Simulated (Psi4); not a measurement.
**doublet [GeCl2]− at 3 levels**

Wanted: a comparison of 3 runs (UHF/STO-3G, UHF/3-21G, UB3LYP/6-31G*) of doublet [GeCl2]−. 

Program for the calculation: Psi4 1.11.

1 further run of the same task is left out (set aside as unsound or not needed).

## 1. The structure to begin with

[GeCl2]− has 3 atoms, charge -1, and is taken as a doublet. As SMILES of the parent species, `[Cl][Ge][Cl]`. The shape comes from GFN2-xTB, which is rough for such elements, and wasn't checked as a minimum. That shape belongs to the parent species and isn't relaxed for this state.

Bond lengths: Ge1–Cl2 2.162 Å, Ge1–Cl3 2.162 Å. Angles: Cl2–Ge1–Cl3 99.5°.

## 2. Energy and gradient at UHF/STO-3G (run 1)

cl2ge.json

```json
{
  "schema_name": "qcschema_input",
  "schema_version": 1,
  "molecule": {
    "schema_name": "qcschema_molecule",
    "schema_version": 2,
    "symbols": ["Ge", "Cl", "Cl"],
    "geometry": [0.00924076, -0.01343595, -1.75967517, 3.1139663, -0.03556465, 0.89710968, -3.12320706, 0.0490006, 0.86256549],
    "molecular_charge": -1,
    "molecular_multiplicity": 2,
    "fix_symmetry": "c1"
  },
  "driver": "gradient",
  "model": {
    "method": "hf",
    "basis": "STO-3G"
  },
  "keywords": {
    "reference": "uhf",
    "puream": true,
    "e_convergence": 1e-09,
    "d_convergence": 1e-08,
    "scf_type": "pk",
    "maxiter": 200,
    "scf_properties": ["LOWDIN_CHARGES", "DIPOLE", "MULLIKEN_CHARGES"]
  }
}
```

The run is started by

```
psi4 --qcschema cl2ge.json -n 1 --memory 1600MB
```

stdout:

```text
[...]
  Running in c1 symmetry.
[...]
  Nuclear repulsion =  312.606018086892789
[...]
  Multiplicity = 2
[...]
  Nalpha       = 34
  Nbeta        = 33
[...]
    Number of basis functions: 36
[...]
   @UHF iter   1: -2960.64970419091242   -2.87592e+00   1.57780e-02 ADIIS/DIIS
[...]
   @UHF iter  11: -2960.91680544615747   -2.27374e-12   3.94270e-09 DIIS
[...]
   @S^2 Observed:                7.551748724E-01
[...]
  @UHF Final Energy: -2960.91680544615747
   => Energetics <=
    Nuclear Repulsion Energy =            312.6060180868927887
    One-Electron Energy =               -4786.7342017245027819
    Two-Electron Energy =                1513.2113781914529227
    Total Energy =                      -2960.9168054461570136
  UHF NO Occupations:
  HONO-2 :   32  A 1.9997092
  HONO-1 :   33  A 1.9977007
[...]
 Multipole Moments:
 ------------------------------------------------------------------------------------
     Multipole            Electronic (a.u.)      Nuclear  (a.u.)        Total (a.u.)
 ------------------------------------------------------------------------------------
 L = 1.  Multiply by 2.5417464519 to convert [e a0] to [Debye]
 Dipole X            :         -0.0300889            0.0270492           -0.0030397
 Dipole Y            :         -5.7302056            5.0515769           -0.6786287
 Dipole Z            :          0.0000000            0.0000000            0.0000000
 Magnitude           :                                                    0.6786355
[...]
  -Total Gradient:
     Atom            X                  Y                   Z
    ------   -----------------  -----------------  -----------------
       1        0.000393127549     0.054314935711    -0.000000000000
       2        0.025204666233    -0.027254855307    -0.000000000000
       3       -0.025597793771    -0.027060080275     0.000000000000
[...]
```

The result, in JSON:

```text
{
 "driver": "gradient",
 "model": {
  "method": "hf",
  "basis": "STO-3G"
 },
 "success": true,
 "return_result": [0.00039312754909826355, 0.054314935711287884, -2.3724890967805078e-15, 0.02520466623299096, -0.02725485530667613, -1.1621174138952923e-16, -0.025597793770721924, -0.027060080275119157, 2.4887008381692016e-15],
 "properties": {
  "calcinfo_nbasis": 36,
  "calcinfo_nmo": 36,
  "calcinfo_nalpha": 34,
  "calcinfo_nbeta": 33,
  "calcinfo_natom": 3,
  "nuclear_repulsion_energy": 312.6060180868928,
  "return_energy": -2960.9168054461575,
  "return_gradient": [0.00039312754909826355, 0.054314935711287884, -2.3724890967805078e-15, 0.02520466623299096, -0.02725485530667613, -1.1621174138952923e-16, -0.025597793770721924, -0.027060080275119157, 2.4887008381692016e-15],
  "scf_one_electron_energy": -4786.734201724503,
  "scf_two_electron_energy": 1513.211378191453,
  "scf_dipole_moment": [-0.0030397256225271896, -0.6786287155079833, 4.671541879056201e-15],
  "scf_total_energy": -2960.9168054461575,
  "scf_total_gradient": [0.00039312754909826355, 0.054314935711287884, -2.3724890967805078e-15, 0.02520466623299096, -0.02725485530667613, -1.1621174138952923e-16, -0.025597793770721924, -0.027060080275119157, 2.4887008381692016e-15],
  "scf_iterations": 11
 }
}
```

Wall time 1.4 s (1 thread of Intel Xeon 6975P-C (Granite Rapids), shared host); peak memory 0.19 GiB.

## 3. A single-point energy at UHF/3-21G (run 2)

cl2ge.xyz

```xyz
3
Cl2Ge
Ge     0.004890    -0.007110    -0.931180
Cl     1.647840    -0.018820     0.474730
Cl    -1.652730     0.025930     0.456450
```

job.py

```python
import psi4

psi4.set_memory('1600 MB')
psi4.set_num_threads(1)
psi4.set_output_file('output.dat', False)

with open('cl2ge.xyz') as f:
    atoms = ''.join(f.readlines()[2:])
geom = psi4.geometry('-1 2\n' + atoms + 'symmetry c1\nno_reorient\nno_com')

options = {'basis': '3-21G', 'reference': 'uhf', 'puream': True, 'e_convergence': 1e-09, 'd_convergence': 1e-08, 'scf_type': 'pk', 'maxiter': 200}
psi4.set_options(options)

energy_value, wavefunction = psi4.energy('hf', return_wfn=True)
psi4.oeprop(wavefunction, 'LOWDIN_CHARGES', 'QUADRUPOLE', 'MAYER_INDICES', title='HF')
print('E =', round(energy_value, 9))
for k, v in sorted(psi4.core.scalar_variables().items()):
    print(f'{k:45s} {v:18.10f}')
```

The run is started by

```
python job.py
```

output.dat:

```text
[...]
  Running in c1 symmetry.
[...]
  Nuclear repulsion =  312.606017933749115
[...]
  Multiplicity = 2
[...]
  Nalpha       = 34
  Nbeta        = 33
[...]
    Number of basis functions: 48
[...]
   @UHF iter   1: -2979.63110509087255   -4.06654e+00   1.58686e-02 DIIS/ADIIS
[...]
   @UHF iter  12: -2980.05997789501725   -1.36424e-12   4.18669e-09 DIIS
[...]
   @S^2 Observed:                7.584631338E-01
[...]
  @UHF Final Energy: -2980.05997789501725
   => Energetics <=
    Nuclear Repulsion Energy =            312.6060179337491149
    One-Electron Energy =               -4788.4993298922308895
    Two-Electron Energy =                1495.8333340634644628
    Total Energy =                      -2980.0599778950172549
  UHF NO Occupations:
  HONO-2 :   32  A 1.9998176
  HONO-1 :   33  A 1.9961323
[...]
 Multipole Moments:
 ------------------------------------------------------------------------------------
     Multipole            Electronic (a.u.)      Nuclear  (a.u.)        Total (a.u.)
 ------------------------------------------------------------------------------------
 L = 1.  Multiply by 2.5417464519 to convert [e a0] to [Debye]
 Dipole X            :         -0.1384277            0.1386114            0.0001837
 Dipole Y            :          0.2001941           -0.2015393           -0.0013452
 Dipole Z            :         26.2176153          -26.3951276           -0.1775123
 Magnitude           :                                                    0.1775175
 L = 2.  Multiply by 1.3450342976 to convert [e a0^2] to [Debye ang]
 Quadrupole XX       :       -376.1517239          330.6732761          -45.4784478
 Quadrupole XY       :          4.6130346           -4.4883372            0.1246975
[...]
```

The script printed:

```text
E = -2980.059977895
CURRENT ENERGY                                  -2980.0599778950
CURRENT REFERENCE ENERGY                        -2980.0599778950
DD SOLVATION ENERGY                                 0.0000000000
HF KINETIC ENERGY                                2981.3332862472
HF POTENTIAL ENERGY                             -5961.3932641422
HF TOTAL ENERGY                                 -2980.0599778950
HF VIRIAL RATIO                                     1.9995729064
NUCLEAR REPULSION ENERGY                          312.6060179337
ONE-ELECTRON ENERGY                             -4788.4993298922
PCM POLARIZATION ENERGY                             0.0000000000
PE ENERGY                                           0.0000000000
SCF ITERATION ENERGY                            -2980.0599778950
SCF ITERATIONS                                     12.0000000000
SCF TOTAL ENERGY                                -2980.0599778950
TWO-ELECTRON ENERGY                              1495.8333340635
```

Run time: 1.2 s. Hardware: 1 thread of Intel Xeon 6975P-C (Granite Rapids), shared host; peak memory 0.2 GiB.

## 4. The energy at UB3LYP/6-31G(d) (spherical functions) (run 3)

input.json

```json
{
 "schema_name": "qcschema_input",
 "schema_version": 1,
 "molecule": {
  "schema_name": "qcschema_molecule",
  "schema_version": 2,
  "symbols": ["Ge", "Cl", "Cl"],
  "geometry": [0.00924076, -0.01343595, -1.75967517, 3.1139663, -0.03556465, 0.89710968, -3.12320706, 0.0490006, 0.86256549],
  "molecular_charge": -1,
  "molecular_multiplicity": 2,
  "fix_symmetry": "c1"
 },
 "driver": "energy",
 "model": {
  "method": "b3lyp",
  "basis": "6-31G*"
 },
 "keywords": {
  "reference": "uks",
  "puream": true,
  "e_convergence": 1e-09,
  "d_convergence": 1e-08,
  "scf_type": "pk",
  "dft_radial_points": 99,
  "dft_spherical_points": 590,
  "maxiter": 200,
  "scf_properties": ["LOWDIN_CHARGES", "MULLIKEN_CHARGES", "MAYER_INDICES"]
 }
}
```

The run is started by

```
psi4 --qcschema input.json -n 1 --memory 1600MB
```

stdout:

```text
[...]
  Running in c1 symmetry.
[...]
  Nuclear repulsion =  312.606018086892789
[...]
  Multiplicity = 2
[...]
  Nalpha       = 34
  Nbeta        = 33
[...]
    Number of basis functions: 68
[...]
   @UKS iter   1: -2995.76920201459325   -2.04420e+00   3.97463e-02 ADIIS/DIIS
[...]
   @UKS iter  12: -2997.27575577870402   -4.09273e-12   6.54509e-09 DIIS
[...]
   @S^2 Observed:                7.525749591E-01
[...]
  @UKS Final Energy: -2997.27575577870402
   => Energetics <=
    Nuclear Repulsion Energy =            312.6060180868927887
    One-Electron Energy =               -4803.5428064431107487
    Two-Electron Energy =                1603.0242997474852018
    DFT Exchange-Correlation Energy =    -109.3632671699714649
    Empirical Dispersion Energy =           0.0000000000000000
    VV10 Nonlocal Energy =                  0.0000000000000000
    Total Energy =                      -2997.2757557787044789
[...]
 Multipole Moments:
 ------------------------------------------------------------------------------------
     Multipole            Electronic (a.u.)      Nuclear  (a.u.)        Total (a.u.)
 ------------------------------------------------------------------------------------
 L = 1.  Multiply by 2.5417464519 to convert [e a0] to [Debye]
 Dipole X            :         -0.0273896            0.0270492           -0.0003405
 Dipole Y            :         -5.2663388            5.0515769           -0.2147619
 Dipole Z            :         -0.0000000            0.0000000           -0.0000000
 Magnitude           :                                                    0.2147622
[...]
```

The result, in JSON:

```text
{
 "driver": "energy",
 "model": {
  "method": "b3lyp",
  "basis": "6-31G*"
 },
 "success": true,
 "return_result": -2997.275755778704,
 "properties": {
  "calcinfo_nbasis": 68,
  "calcinfo_nmo": 68,
  "calcinfo_nalpha": 34,
  "calcinfo_nbeta": 33,
  "calcinfo_natom": 3,
  "nuclear_repulsion_energy": 312.6060180868928,
  "return_energy": -2997.275755778704,
  "scf_one_electron_energy": -4803.542806443111,
  "scf_two_electron_energy": 1603.0242997474852,
  "scf_xc_energy": -109.36326716997146,
  "scf_dipole_moment": [-0.00034045549300798505, -0.21476193598476456, -2.9877566887386887e-12],
  "scf_total_energy": -2997.275755778704,
  "scf_iterations": 12
 }
}
```

Run time: 5.7 s. Hardware: 1 thread of Intel Xeon 6975P-C (Granite Rapids), shared host; peak memory 0.49 GiB.

## 5. All runs side by side

| run | level | task | integration grid | energy (Eh) | HOMO energy (eV) | LUMO energy (eV) | ⟨S²⟩ | wall time |
| --- | --- | --- | --- | --- | --- | --- | --- | --- |
| 1 | UHF/STO-3G | gradient | – | -2960.916805 | 1.94 | 13.17 | 0.755 | 1.4 s |
| 2 | UHF/3-21G | energy | – | -2980.059978 | -1.62 | 7.07 | 0.758 | 1.2 s |
| 3 | UB3LYP/6-31G* (spherical functions) | energy | 99 radial × 590 angular | -2997.275756 | 1.32 | 3.67 | 0.753 | 5.7 s |

## 6. Outcome

| quantity | value |
| --- | --- |
| run 3: total energy | -2997.27576 Eh |
| run 3: HOMO energy (highest over α and β) | 1.32 eV |
| run 3: LUMO energy (lowest over α and β) | 3.67 eV |
| run 3: ⟨S²⟩ | 0.753 |

In words: In runs 1, 3 the HOMO lies above zero, so the outermost electron may be held by the basis alone. In run 1 the basis is minimal, so the values are rough. All runs together took 8.3 s, the longest 5.7 s.
